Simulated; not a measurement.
# VPt3: a trial structure relaxed, part 2 of 2

Where does VPt3 go from the start given, A15 type (Pm-3n, No. 223)?

DFT PBE, scalar-relativistic, plane waves, PAW.

## 3. The relaxation

File input.yaml:

```yaml
crystal:
  lattice:
    - [4.9759955354, 0.0, 0.0]
    - [0.0, 4.9759955354, 0.0]
    - [0.0, 0.0, 4.9759955354]
  atoms:
    - { symbol: V, position: [0.0, 0.0, 0.0] }
    - { symbol: V, position: [0.5, 0.5, 0.5] }
    - { symbol: Pt, position: [0.0, 0.5, 0.25] }
    - { symbol: Pt, position: [0.0, 0.5, 0.75] }
    - { symbol: Pt, position: [0.25, 0.0, 0.5] }
    - { symbol: Pt, position: [0.75, 0.0, 0.5] }
    - { symbol: Pt, position: [0.5, 0.75, 0.0] }
    - { symbol: Pt, position: [0.5, 0.25, 0.0] }
basis:
  ecutwfc: 420
kpoints:
  mp_grid: { grid: [8, 8, 8] }
hamiltonian:
  xc: pbe
scf:
  occupations: { method: gaussian, width: 0.1 }
output:
  forces: true
  stress: true
  eigenvalues: true
relax:
  adjacent_minimum: "off"
  f_tol: 0.01
  max_steps: 80
  cell: { stress_tol: 0.05 }
```

Started as:

```sh
dft run input.yaml --threads 1 --pin off --max-ram 2560MiB --backend cpu --events-out ev --progress --plain --runs-dir out
```

Standard output:

```text
Warning: RAYON_NUM_THREADS=1 ignored (pool sized by the plan → 1); use --threads N
Engine: dft, aarch64-unknown-linux-gnu
Pseudopotentials: kind: paw
Pseudopotential: V, paw, valence charge 13, recommended cutoff 420 eV (normal), V.paw
Pseudopotential: Pt, paw, valence charge 18, recommended cutoff 420 eV (normal), Pt.paw
Functional definition: PBE
  parameter kappa = 0.804
  parameter beta = 0.06672455060314922
  exchange = pbe_x(kappa = kappa, mu = beta*pi^2/3)
  correlation = pbe_c(beta = beta)
Crystal: 8 atoms, lattice volume = 123.208 Å³
Basis set: ecut = 420 eV, 2469 PW (Γ), exchange–correlation on 72×72×72 points (8 copies of the dense FFT grid, shifted against one another)
Bands: 81, of which v1, the nominal top of the filled ones, is band 67 counted from 1 (66 counted from 0)
Symmetry: 48 space group operations
Space group: Pm-3n (ITA 223), of the structure as read, at distance tolerance 5.0e-5 Å
k-points: 35 of 512
Non-local potential: V, projectors of the file, l = 0: 3, l = 1: 2, l = 2: 3, l = 3: 1
Non-local potential: Pt, projectors of the file, l = 0: 3, l = 1: 2, l = 2: 2, l = 3: 1
PAW form: soft (Blöchl's): semilocal exchange-correlation on the pseudo side does not see the compensation charge
PAW one-centre angular grid: V, 590 points (default); XC on 64 Gauss nodes
PAW one-centre angular grid: Pt, 590 points (default); XC on 64 Gauss nodes
Initial density: superposition of atomic densities (neutral atoms: chi_scale 0, normalization atom), corrected by the library's trained network
Initial wavefunctions: pseudopotential atomic-orbital guess
Functional: x = pbe(κ = 0.804, μ = 0.2195149727645171), c = pbe(β = 0.06672455060314922)
SCF iter   1: F=—  HF=-80964.970146 eV  |F-HF|=—  |Δ(HF+E_count)|=         —  Δρ=2.02e-2  dr2=6.93e-1  ethr=1.77e-3  ⟨swp⟩=5.2  Hψ=9138  notcnv=0  defer=9
preconditioner: auto → Kerker (q_TF=auto, 2.767 Å⁻¹)  [metal: Δε(μ)=0.018 eV  Ē_g=5.581 eV  σ=0.100 eV  W_gap=0.10  n_scr=32 (ndim 8)  ℏωp=28.0 eV  f_vac=0.000  D(μ)=6.21/eV (n_scr^D=56)]
SCF iter   2: F=—  HF=-80964.944614 eV  |F-HF|=—  |Δ(HF+E_count)|=   2.55e-2  Δρ=1.04e-2  dr2=2.05e-1  ethr=5.17e-4  ⟨swp⟩=1.8  Hψ=3465  notcnv=0  defer=19
SCF iter   3: F=—  HF=-80964.932111 eV  |F-HF|=—  |Δ(HF+E_count)|=   1.25e-2  Δρ=1.08e-3  dr2=2.56e-3  ethr=1.53e-4  ⟨swp⟩=1.8  Hψ=2741  notcnv=0  defer=19
SCF iter   4: F=—  HF=-80964.932049 eV  |F-HF|=—  |Δ(HF+E_count)|=   6.18e-5  Δρ=2.59e-4  dr2=4.70e-5  ethr=1.91e-6  ⟨swp⟩=2.3  Hψ=3393  notcnv=0  defer=19
SCF iter   5: F=—  HF=-80964.931970 eV  |F-HF|=—  |Δ(HF+E_count)|=   7.96e-5  Δρ=4.87e-5  dr2=4.80e-6  ethr=3.51e-8  ⟨swp⟩=2.0  Hψ=4754  notcnv=0  defer=20
SCF iter   6: F=—  HF=-80964.931969 eV  |F-HF|=—  |Δ(HF+E_count)|=   2.24e-7  Δρ=1.53e-5  dr2=5.88e-7  ethr=3.58e-9  ⟨swp⟩=1.0  Hψ=2661  notcnv=0  defer=24
SCF iter   7: F=-80964.931969 eV  HF=-80964.931969 eV  |F-HF|=1.03e-9  |Δ(HF+E_count)|=   4.34e-8  Δρ=2.11e-6  dr2=4.65e-9  ethr=7.46e-11  ⟨swp⟩=8.2  Hψ=9046  notcnv=0
SCF 1 converged in 7 iterations: F = -80964.931969 eV  dr2 = 4.65e-9
relax step   1: F+E_penalty+E_count = -80964.93196943 eV  Δ(F+E_penalty+E_count) = +0.000e0 eV  max|allowed force component| = 4.395e-17 eV/Å  Δτ_max = 0.0000 Å  P = +1.281 GPa  Ω = 123.208 Å³  (7 SCF iters, dr2 threshold 1.00e-7 eV, accepted)
Crystal: 8 atoms, lattice volume = 124.952 Å³
Initial density: handed on by an earlier stage of this run
Initial wavefunctions: those handed on with the density
iter 1 solved again at ethr=8.84e-5 eV; its pass at ethr=3.10e-3 eV (dr2=1.18e-1 eV) is discarded
SCF iter   1: F=—  HF=-80964.935233 eV  |F-HF|=—  |Δ(HF+E_count)|=         —  Δρ=7.24e-3  dr2=1.21e-1  ethr=8.84e-5  ⟨swp⟩=1.0  Hψ=11064  notcnv=0
preconditioner: auto → Kerker (q_TF=auto, 2.760 Å⁻¹)  [metal: Δε(μ)=0.010 eV  Ē_g=5.575 eV  σ=0.100 eV  W_gap=0.06  n_scr=32 (ndim 8)  ℏωp=27.8 eV  f_vac=0.000  D(μ)=7.41/eV (n_scr^D=80)]
SCF iter   2: F=—  HF=-80964.929843 eV  |F-HF|=—  |Δ(HF+E_count)|=   5.39e-3  Δρ=3.82e-3  dr2=3.59e-2  ethr=8.84e-5  ⟨swp⟩=1.0  Hψ=2835  notcnv=0
SCF iter   3: F=—  HF=-80964.927557 eV  |F-HF|=—  |Δ(HF+E_count)|=   2.29e-3  Δρ=3.19e-4  dr2=1.67e-4  ethr=2.68e-5  ⟨swp⟩=1.0  Hψ=2835  notcnv=0
SCF iter   4: F=—  HF=-80964.927486 eV  |F-HF|=—  |Δ(HF+E_count)|=   7.02e-5  Δρ=5.49e-5  dr2=4.44e-6  ethr=1.24e-7  ⟨swp⟩=2.1  Hψ=4084  notcnv=0
iter 5 did not close the SCF: its close was put off for the readings that it lacked (scf_convergence_deferred on its scf_iter line)
SCF iter   5: F=-80964.927486 eV  HF=-80964.927486 eV  |F-HF|=2.27e-7  |Δ(HF+E_count)|=   4.40e-7  Δρ=1.35e-5  dr2=3.64e-7  ethr=3.31e-9  ⟨swp⟩=2.8  Hψ=4373  notcnv=0
SCF iter   6: F=-80964.927486 eV  HF=-80964.927486 eV  |F-HF|=1.96e-9  |Δ(HF+E_count)|=   2.06e-8  Δρ=2.63e-6  dr2=7.94e-9  ethr=2.71e-10  ⟨swp⟩=2.1  Hψ=8204  notcnv=0
SCF 2 converged in 6 iterations: F = -80964.927486 eV  dr2 = 7.94e-9
relax step   2: F+E_penalty+E_count = -80964.92748596 eV  Δ(F+E_penalty+E_count) = +4.483e-3 eV  max|allowed force component| = 1.076e-16 eV/Å  Δτ_max = 0.0000 Å  P = -1.911 GPa  Ω = 124.952 Å³  energy of the carried Pulay correction = -8.113e-4 eV  (6 SCF iters, dr2 threshold 8.00e-7 eV, rejected (line search))
Crystal: 8 atoms, lattice volume = 123.902 Å³
iter 1 solved again at ethr=3.26e-5 eV; its pass at ethr=3.10e-3 eV (dr2=4.37e-2 eV) is discarded
SCF iter   1: F=—  HF=-80964.937094 eV  |F-HF|=—  |Δ(HF+E_count)|=         —  Δρ=4.36e-3  dr2=4.34e-2  ethr=3.26e-5  ⟨swp⟩=1.0  Hψ=8680  notcnv=0
preconditioner: auto → Kerker (q_TF=auto, 2.764 Å⁻¹)  [metal: Δε(μ)=0.023 eV  Ē_g=5.595 eV  σ=0.100 eV  W_gap=0.13  n_scr=32 (ndim 8)  ℏωp=27.9 eV  f_vac=0.000  D(μ)=6.92/eV (n_scr^D=80)]
SCF iter   2: F=—  HF=-80964.935255 eV  |F-HF|=—  |Δ(HF+E_count)|=   1.84e-3  Δρ=2.32e-3  dr2=1.31e-2  ethr=3.24e-5  ⟨swp⟩=1.0  Hψ=2835  notcnv=0
SCF iter   3: F=—  HF=-80964.934425 eV  |F-HF|=—  |Δ(HF+E_count)|=   8.29e-4  Δρ=2.12e-4  dr2=7.44e-5  ethr=9.75e-6  ⟨swp⟩=1.0  Hψ=2835  notcnv=0
SCF iter   4: F=—  HF=-80964.934361 eV  |F-HF|=—  |Δ(HF+E_count)|=   6.41e-5  Δρ=5.01e-5  dr2=2.26e-6  ethr=5.55e-8  ⟨swp⟩=2.0  Hψ=4072  notcnv=0
SCF iter   5: F=—  HF=-80964.934356 eV  |F-HF|=—  |Δ(HF+E_count)|=   5.76e-6  Δρ=1.35e-5  dr2=2.83e-7  ethr=1.68e-9  ⟨swp⟩=2.0  Hψ=4973  notcnv=0
SCF iter   6: F=—  HF=-80964.934355 eV  |F-HF|=—  |Δ(HF+E_count)|=   3.74e-8  Δρ=2.66e-6  dr2=1.03e-8  ethr=2.12e-10  ⟨swp⟩=1.1  Hψ=2837  notcnv=0
SCF iter   7: F=—  HF=-80964.934355 eV  |F-HF|=—  |Δ(HF+E_count)|=  3.35e-10  Δρ=7.15e-7  dr2=5.00e-10  ethr=7.67e-12  ⟨swp⟩=2.5  Hψ=4699  notcnv=0
SCF iter   8: F=—  HF=-80964.934355 eV  |F-HF|=—  |Δ(HF+E_count)|=  4.37e-11  Δρ=2.96e-7  dr2=1.66e-10  ethr=1.00e-12  ⟨swp⟩=4.1  Hψ=8845  notcnv=0
SCF iter   9: F=-80964.934355 eV  HF=-80964.934355 eV  |F-HF|=0.00e0  |Δ(HF+E_count)|=    0.00e0  Δρ=5.36e-8  dr2=5.75e-12  ethr=1.00e-12  ⟨swp⟩=3.0  Hψ=6518  notcnv=0
SCF 3 converged in 9 iterations: F = -80964.934355 eV  dr2 = 5.75e-12
relax step   3: F+E_penalty+E_count = -80964.93435548 eV  Δ(F+E_penalty+E_count) = -2.386e-3 eV  max|allowed force component| = 7.495e-17 eV/Å  Δτ_max = 0.0000 Å  P = -0.022 GPa  Ω = 123.902 Å³  energy of the carried Pulay correction = -3.243e-4 eV  (9 SCF iters, accepted)
Initial wavefunctions: pseudopotential atomic-orbital guess (no wavefunctions were taken with the density)
iter 1 solved again at ethr=5.88e-8 eV; its pass at ethr=3.10e-3 eV (dr2=7.88e-5 eV) is discarded
SCF iter   1: F=—  HF=-80964.934727 eV  |F-HF|=—  |Δ(HF+E_count)|=         —  Δρ=6.77e-5  dr2=1.60e-7  ethr=5.88e-8  ⟨swp⟩=3.0  Hψ=15475  notcnv=0
preconditioner: auto → Kerker (q_TF=auto, 2.764 Å⁻¹)  [metal: Δε(μ)=0.005 eV  Ē_g=5.608 eV  σ=0.100 eV  W_gap=0.03  n_scr=32 (ndim 8)  ℏωp=27.9 eV  f_vac=0.000  D(μ)=7.08/eV (n_scr^D=80)]
SCF iter   2: F=—  HF=-80964.934675 eV  |F-HF|=—  |Δ(HF+E_count)|=   5.20e-5  Δρ=3.45e-5  dr2=4.19e-8  ethr=1.20e-10  ⟨swp⟩=2.3  Hψ=4712  notcnv=0
SCF iter   3: F=—  HF=-80964.934679 eV  |F-HF|=—  |Δ(HF+E_count)|=   3.48e-6  Δρ=9.35e-7  dr2=1.17e-10  ethr=3.13e-11  ⟨swp⟩=1.5  Hψ=3060  notcnv=0
iter 4 did not close the SCF: its close was put off for the readings that it lacked (scf_convergence_deferred on its scf_iter line)
SCF iter   4: F=-80964.934679 eV  HF=-80964.934679 eV  |F-HF|=2.91e-11  |Δ(HF+E_count)|=   1.83e-9  Δρ=1.58e-7  dr2=9.55e-12  ethr=1.00e-12  ⟨swp⟩=1.0  Hψ=2835  notcnv=0
iter 5 did not close the SCF: its close was put off for the readings that it lacked (scf_convergence_deferred on its scf_iter line)
SCF iter   5: F=-80964.934679 eV  HF=-80964.934679 eV  |F-HF|=0.00e0  |Δ(HF+E_count)|=  2.91e-11  Δρ=2.76e-8  dr2=6.53e-13  ethr=1.00e-12  ⟨swp⟩=1.0  Hψ=2835  notcnv=0
iter 6 did not close the SCF: its close was put off for the readings that it lacked (scf_convergence_deferred on its scf_iter line)
SCF iter   6: F=-80964.934679 eV  HF=-80964.934679 eV  |F-HF|=1.46e-11  |Δ(HF+E_count)|=  2.91e-11  Δρ=9.25e-9  dr2=1.47e-13  ethr=1.00e-12  ⟨swp⟩=1.0  Hψ=2835  notcnv=0
iter 7 did not close the SCF: its close was put off for the readings that it lacked (scf_convergence_deferred on its scf_iter line)
SCF iter   7: F=-80964.934679 eV  HF=-80964.934679 eV  |F-HF|=2.91e-11  |Δ(HF+E_count)|=  5.82e-11  Δρ=1.80e-9  dr2=2.92e-15  ethr=1.00e-12  ⟨swp⟩=1.0  Hψ=2835  notcnv=0
SCF iter   8: F=-80964.934679 eV  HF=-80964.934679 eV  |F-HF|=1.46e-11  |Δ(HF+E_count)|=  1.46e-11  Δρ=3.51e-10  dr2=1.31e-16  ethr=1.00e-12  ⟨swp⟩=1.0  Hψ=5844  notcnv=0
SCF 4 converged in 8 iterations: F = -80964.934679 eV  dr2 = 1.31e-16
relax step   4: F+E_penalty+E_count = -80964.93467886 eV  Δ(F+E_penalty+E_count) = -3.234e-4 eV  max|allowed force component| = 9.953e-17 eV/Å  Δτ_max = 0.0000 Å  P = -0.023 GPa  Ω = 123.902 Å³  stress off target by 2.34e-2 GPa  SCF on the basis re-selected at this cell (its energy is not comparable with the rows above)  (8 SCF iters)
basis re-selected at this cell: Δ(F+E_penalty+E_count) = -3.234e-4 eV, ΔP = -0.001 GPa vs the last step (what re-selecting the basis moved, of the pressure what is left beyond the Pulay correction that the steps carried, after the strain that the cell walked since its last selection, with what the two solves' SCF thresholds leave and, on support functions, any second-order correction that the steps lacked; it is no measure of the basis error at this ecutwfc). This SCF's stress stands 2.34e-2 GPa from its target on what of the cell is left free (relax.cell.stress_tol is 5.00e-2 GPa) and its largest allowed force component is 9.95e-17 eV/Å (relax.f_tol is 1.00e-2 eV/Å): within both
SCF converged after 8 iterations
Free energy (F): -80964.934679 eV
Harris-Foulkes:  -80964.934679 eV  (|F-HF|=1.46e-11)
Internal energy: -80964.899302 eV  (E = F + TS)
E sigma→0 (E₀):  -80964.916990 eV
Entropy (-TS):   -0.035377 eV (-4.422 meV/atom)
Fermi energy:    20.523423 eV
--- Per-component energies (eV) ---
  E_band       = -1270.398638
  E_kinetic    = 4497.043607
  E_local      = -11290.616728  (includes V_loc(G=0)·N_el)
  E_nonlocal   = 1103.912319
  E_hartree    = 4346.711445
  E_xc         = -1832.486116
  E_vxc        = -2148.766818  (∫ρ·V_xc dr)
  E_paw        = -58947.959926  (= ΣΔE_a)
  E_vpaw       = -2125.395668  (= ΣTr[D̂ρ^β])
  E_aug_tail   = 0.001762  (compensation charges beyond the density's cutoff)
  E_ewald      = -18841.505664
  E_smearing   = -0.035377  (= −TS)
  E_closure    = -0.000000  (closes the sum)
  Σ components = -80964.934679   (vs F -80964.934679, Δ=0.00e0)
--- Forces (eV/Å), atoms counted from 1 ---
  atom   1  V      0.00000000     0.00000000    -0.00000000
  atom   2  V     -0.00000000     0.00000000    -0.00000000
  atom   3  Pt     0.00000000     0.00000000    -0.00000000
  atom   4  Pt    -0.00000000    -0.00000000     0.00000000
  atom   5  Pt    -0.00000000    -0.00000000     0.00000000
  atom   6  Pt     0.00000000     0.00000000    -0.00000000
  atom   7  Pt    -0.00000000     0.00000000    -0.00000000
  atom   8  Pt     0.00000000    -0.00000000     0.00000000
  max |Σ_I F_I| component: 1.79e-17 eV/Å
--- Stress (GPa, compression-positive) ---
       -0.023433      -0.000000      -0.000000
       -0.000000      -0.023433       0.000000
       -0.000000       0.000000      -0.023433
  P = ⅓ Tr σ = -0.0234 GPa (-0.234 kbar)
--- Band table (eV; the first three rows and the last of 35) ---
  k-point 0: bands = ["-77.7360", "-77.7284", "-77.7284", "-77.6812", "-77.6812", "-77.6812", "-44.3253", "-44.3252", "-32.5115", "-32.5115", "-32.4670", "-31.9478", "-31.9478", "-31.9478", "-31.8427", "-31.8427", "-31.8427", "-31.8309", "-31.8309", "-31.8309", "-31.8011", "-31.8011", "-31.8011", "-31.7441", "-31.7441", "-31.7441", "-18.1247", "-18.1247", "-18.1247", "-18.1241", "-18.1241", "-18.1241", "11.2568", "13.6008", "13.6008", "14.7760", "14.8077", "14.8077", "14.8077", "15.5592", "15.9328", "15.9328", "15.9328", "16.3137", "16.6108", "16.6108", "16.6108", "16.8446", "16.8446", "17.4737", "17.4737", "17.4737", "18.5286", "18.5286", "18.8639", "18.8639", "18.8639", "19.4272", "19.4272", "19.4272", "19.4885", "19.4885", "19.4885", "19.6738", "19.6738", "20.8955", "20.8955", "20.9984", "20.9984", "20.9984", "21.5557", "21.5557", "21.5557", "23.0365", "23.0365", "23.0365", "24.0620", "24.0620", "25.4693", "27.8313", "27.8313"]
  k-point 1: bands = ["-77.7353", "-77.7286", "-77.7271", "-77.6831", "-77.6812", "-77.6812", "-44.3253", "-44.3252", "-32.5106", "-32.4979", "-32.4543", "-31.9467", "-31.9467", "-31.9433", "-31.8476", "-31.8476", "-31.8468", "-31.8298", "-31.8254", "-31.8254", "-31.8028", "-31.8028", "-31.8022", "-31.7733", "-31.7441", "-31.7441", "-18.1250", "-18.1246", "-18.1246", "-18.1244", "-18.1240", "-18.1240", "11.3792", "13.5640", "13.7310", "14.6960", "14.8284", "14.8516", "14.8516", "15.7528", "15.7739", "15.9783", "15.9783", "16.3324", "16.4163", "16.4163", "16.6114", "16.6669", "16.9733", "17.3463", "17.6703", "17.6703", "18.4945", "18.7244", "18.7301", "18.7301", "18.7976", "19.3727", "19.3949", "19.3949", "19.4252", "19.5581", "19.5581", "19.6415", "19.7601", "20.8491", "21.0443", "21.0604", "21.1170", "21.1170", "21.3644", "21.3644", "21.5461", "22.1122", "23.1536", "23.1536", "24.0131", "24.5098", "26.0301", "26.7397", "27.2241"]
  k-point 2: bands = ["-77.7338", "-77.7292", "-77.7226", "-77.6885", "-77.6812", "-77.6812", "-44.3253", "-44.3252", "-32.5080", "-32.4908", "-32.3862", "-31.9440", "-31.9440", "-31.9309", "-31.8675", "-31.8534", "-31.8534", "-31.8471", "-31.8266", "-31.8186", "-31.8186", "-31.8062", "-31.8062", "-31.8055", "-31.7444", "-31.7444", "-18.1258", "-18.1254", "-18.1245", "-18.1245", "-18.1237", "-18.1237", "11.7270", "13.4511", "14.0193", "14.5378", "14.9687", "14.9687", "15.0642", "15.4807", "15.7991", "16.0749", "16.0749", "16.1246", "16.1246", "16.3844", "16.5214", "16.6065", "17.2235", "17.2647", "17.9074", "17.9074", "18.2838", "18.5498", "18.5498", "18.7939", "18.8511", "19.2181", "19.2663", "19.2663", "19.3559", "19.6398", "19.7320", "19.7320", "19.8414", "20.7539", "20.9184", "20.9325", "20.9325", "21.1520", "21.3990", "21.4502", "21.4502", "21.5156", "23.3399", "23.3399", "23.8772", "24.5423", "25.5787", "26.2661", "27.4891"]
  k-point 34: bands = ["-77.7061", "-77.7061", "-77.7061", "-77.7061", "-77.7061", "-77.7061", "-44.3256", "-44.3256", "-32.1316", "-32.1316", "-32.1316", "-32.1316", "-32.1316", "-32.1316", "-31.9144", "-31.9144", "-31.8515", "-31.8515", "-31.8515", "-31.8515", "-31.8515", "-31.8515", "-31.8253", "-31.8253", "-31.8253", "-31.8253", "-18.1256", "-18.1256", "-18.1256", "-18.1256", "-18.1256", "-18.1256", "15.0418", "15.0418", "15.0418", "15.0418", "15.0418", "15.0418", "15.9055", "15.9055", "16.4299", "16.4299", "16.4299", "16.4299", "16.4299", "16.4299", "16.5392", "16.5392", "16.5392", "16.5392", "16.9668", "16.9668", "16.9668", "16.9668", "16.9668", "16.9668", "18.8679", "18.8679", "18.8679", "18.8679", "18.8679", "18.8679", "20.3128", "20.3128", "20.3128", "20.3128", "20.3128", "20.3128", "21.5870", "21.5870", "21.5870", "21.5870", "21.9314", "21.9314", "21.9924", "21.9924", "21.9924", "21.9924", "21.9924", "21.9924", "31.9393"]
--- Relaxed structure (3 steps of the walk, 2 accepted, 1 SCFs on fresh bases) ---
  F+E_penalty+E_count = -80964.93467886 eV   max|allowed force component| = 9.953e-17 eV/Å   (the final SCF, on the basis selected at the relaxed cell)
  cell:  # Å, volume = 123.9021 Å³
    - [4.985318382422451, 1.283953296258157e-34, -3.2098832406453924e-35]
    - [0.0, 4.985318382422451, 2.407412430484045e-35]
    - [-3.2098832406453924e-35, 8.024708101613481e-36, 4.985318382422451]
  atoms:
    - { symbol: V, position: [-2.3232728057416982e-35, -8.516987075278677e-36, -9.575310913035199e-37] }
    - { symbol: V, position: [0.5, 0.5, 0.5] }
    - { symbol: Pt, position: [1.3455831651475783e-35, 0.5, 0.25] }
    - { symbol: Pt, position: [2.1519251367715942e-35, 0.5, 0.75] }
    - { symbol: Pt, position: [0.25, 1.6479614045065846e-35, 0.5] }
    - { symbol: Pt, position: [0.75, 4.873329291002652e-35, 0.5] }
    - { symbol: Pt, position: [0.5, 0.75, -1.0230463764979713e-35] }
    - { symbol: Pt, position: [0.5, 0.25, 3.0741787668165636e-36] }
```

Wall time 1.8 min (1 thread of Arm Neoverse V1, shared host); peak memory 0.56 GiB.

Relaxation path:

| step | energy from step 1 (eV/cell) | largest force component (eV/Å) | pressure (GPa) | volume (Å³) |
| --- | --- | --- | --- | --- |
| 1 | 0.0000 | 0.0000 | 1.28 | 123.21 |
| 2 | 0.0045 | 0.0000 | -1.91 | 124.95 |
| 3 | -0.0024 | 0.0000 | -0.02 | 123.90 |
| 4 | -0.0027 | 0.0000 | -0.02 | 123.90 |

Step 1 is the start. Step 4 repeats the geometry before it on a plane-wave basis chosen anew for that cell, so its energy need not be comparable with the rows above. Step 2 was tried and not accepted.

|  | before | after | change |
| --- | --- | --- | --- |
| a (Å) | 4.976 | 4.985 | +0.2 % |
| b (Å) | 4.976 | 4.985 | +0.2 % |
| c (Å) | 4.976 | 4.985 | +0.2 % |
| volume (Å³/atom) | 15.40 | 15.49 | +0.6 % |
| shortest distance (Å) | 2.488 | 2.493 | +0.2 % |
| space group (0.01 Å) | Pm-3n | Pm-3n | same |

The run keeps the 48 symmetry operations of the start, so it could not have lowered the symmetry.

## 4. The same system, input altered

File input.yaml:

```yaml
crystal:
  lattice:
    - [4.9853183824, 0.0, 0.0]
    - [0.0, 4.9853183824, 0.0]
    - [0.0, 0.0, 4.9853183824]
  atoms:
    - { symbol: V, position: [0.0, 0.0, 0.0], spin: 2.0 }
    - { symbol: V, position: [0.5, 0.5, 0.5] }
    - { symbol: Pt, position: [0.0, 0.5, 0.25] }
    - { symbol: Pt, position: [0.0, 0.5, 0.75] }
    - { symbol: Pt, position: [0.25, 0.0, 0.5] }
    - { symbol: Pt, position: [0.75, 0.0, 0.5] }
    - { symbol: Pt, position: [0.5, 0.75, 0.0] }
    - { symbol: Pt, position: [0.5, 0.25, 0.0] }
basis:
  ecutwfc: 420
kpoints:
  mp_grid: { grid: [8, 8, 8] }
hamiltonian:
  xc: pbe
scf:
  occupations: { method: gaussian, width: 0.1 }
  max_iter: 60
output:
  forces: true
  eigenvalues: true
  stress: true
```

Started as:

```sh
dft run input.yaml --threads 1 --pin off --max-ram 2560MiB --backend cpu --events-out ev --progress --plain --runs-dir out
```

Standard output:

```text
Error: inconsistent input (magnetization.spin_polarized): false but per-atom `spin:`, `per_species`, `initial_magnetization`, `magnetic_field`, or `spin_locking` is set
```

Wall time 0.03 s (1 thread of Arm Neoverse V1, shared host); peak memory 0.03 GiB.

## 5. Reading the log

The program refused the input before any cycle. It says: «inconsistent input (magnetization.spin_polarized): false but per-atom `spin:`, `per_species`, `initial_magnetization`, `magnetic_field`, or `spin_locking` is set»

The atoms carry spins in the input while the run has one spin channel.

Fix: make the spin settings agree.

## 6. Results

The summary covers parts 1 to 2. Changes of volume or cell count from the first structure of part 1.

Formation energies count from the elements, computed with the same settings in runs not shown here.

| quantity | value |
| --- | --- |
| cell | a = 4.985 Å, b = 4.985 Å, c = 4.985 Å, α = 90.00°, β = 90.00°, γ = 90.00° |
| space group | Pm-3n (No. 223) |
| volume | 15.49 Å³/atom |
| gap on the mesh | none (metal) |
| formation energy from the elements | -0.248 eV/atom |

The space group stayed Pm-3n, and from the first guess the volume went from 15.40 to 15.49 Å³/atom. With -0.25 eV/atom it lies under the elements, which doesn't yet make it stable against other compounds of them. Spin-orbit coupling is left out for Pt.
